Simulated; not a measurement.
Debugging vertical spin-state energies of BClH3NS, SMILES NB(S)Cl (Python API).

`bclh3ns_spin.py`:
```python
"""Vertical spin-state energies of BClH3NS."""

import dft
from ase import Atoms

atoms = Atoms(["N", "B", "S", "Cl", "H", "H", "H"], positions=[
    (-0.5499, 1.0408, -0.2457),
    (-0.3743, -0.4144, -0.1225),
    (0.8311, -1.0714, 1.1235),
    (-1.2255, -1.5721, -1.2022),
    (0.33, 1.5115, -0.4883),
    (-0.8948, 1.4531, 0.6791),
    (1.9445, -1.0155, 0.2104),
])
mol = dft.Crystal.molecule_from_ase(atoms)

calculation = (
    mol.calculation()
    .basis(gaussian="def2-TZVP")
    .functional("PBE", dispersion="d4")
)
found = {}
for unpaired in [0, 2, 4]:
    summary = calculation.spin("collinear", total=unpaired).run(outdir="tmp").report
    s = unpaired / 2
    found[unpaired] = summary["free_energy_ev"]
    print(f"2S+1 = {unpaired + 1}: E = {found[unpaired]:.5f} eV, <S^2> = {abs(summary['mean_field']['state']['spin_squared']):.3f} (pure state {s * (s + 1):.2f})")
lowest = min(found, key=found.get)
for unpaired, e in found.items():
    print(f"multiplicity {unpaired + 1}: {(e - found[lowest]):.3f} eV above the lowest")
```

`python bclh3ns_spin.py` gives:
```text
Traceback (most recent call last):
  File "bclh3ns_spin.py", line 24, in <module>
    summary = calculation.spin("collinear", total=unpaired).run(outdir="tmp").report
              ~~~~~~~~~~~~~~~~~~~~~~~~~~~~~~~~~~~~~~~~~~~~~~~~~^^^^^^^^^^^^^^
TypeError: Calculation.run() got an unexpected keyword argument 'outdir'
```

Find the fault and give the corrected script.

The fault: run() has no such keyword. The change:

```diff
--- before
+++ after
@@ -23,3 +23,3 @@
 for unpaired in [0, 2, 4]:
-    summary = calculation.spin("collinear", total=unpaired).run(outdir="tmp").report
+    summary = calculation.spin("collinear", total=unpaired).run().report
     s = unpaired / 2
```

The mended script runs so:

```console
$ python bclh3ns_spin.py
2S+1 = 1: E = -25563.96648 eV, <S^2> = 0.000 (pure state 0.00)
2S+1 = 3: E = -25561.11645 eV, <S^2> = 2.006 (pure state 2.00)
2S+1 = 5: E = -25555.53218 eV, <S^2> = 6.006 (pure state 6.00)
multiplicity 1: 0.000 eV above the lowest
multiplicity 3: 2.850 eV above the lowest
multiplicity 5: 8.434 eV above the lowest
```

What to keep in mind:
- Total energies depend on the basis set; only differences at equal settings carry meaning.
- The geometry is a force-field or estimated start, not a minimum of this method, and the basis set is short of its limit. All parts are taken at fixed geometry, without zero-point energy.
- Finished in 22 s on 1 thread of Intel(R) Xeon(R) 6975P-C (Granite Rapids) (shared host), peak memory 0.34 GiB.

(Lines on the test bed's own set-up are left out of the output.)
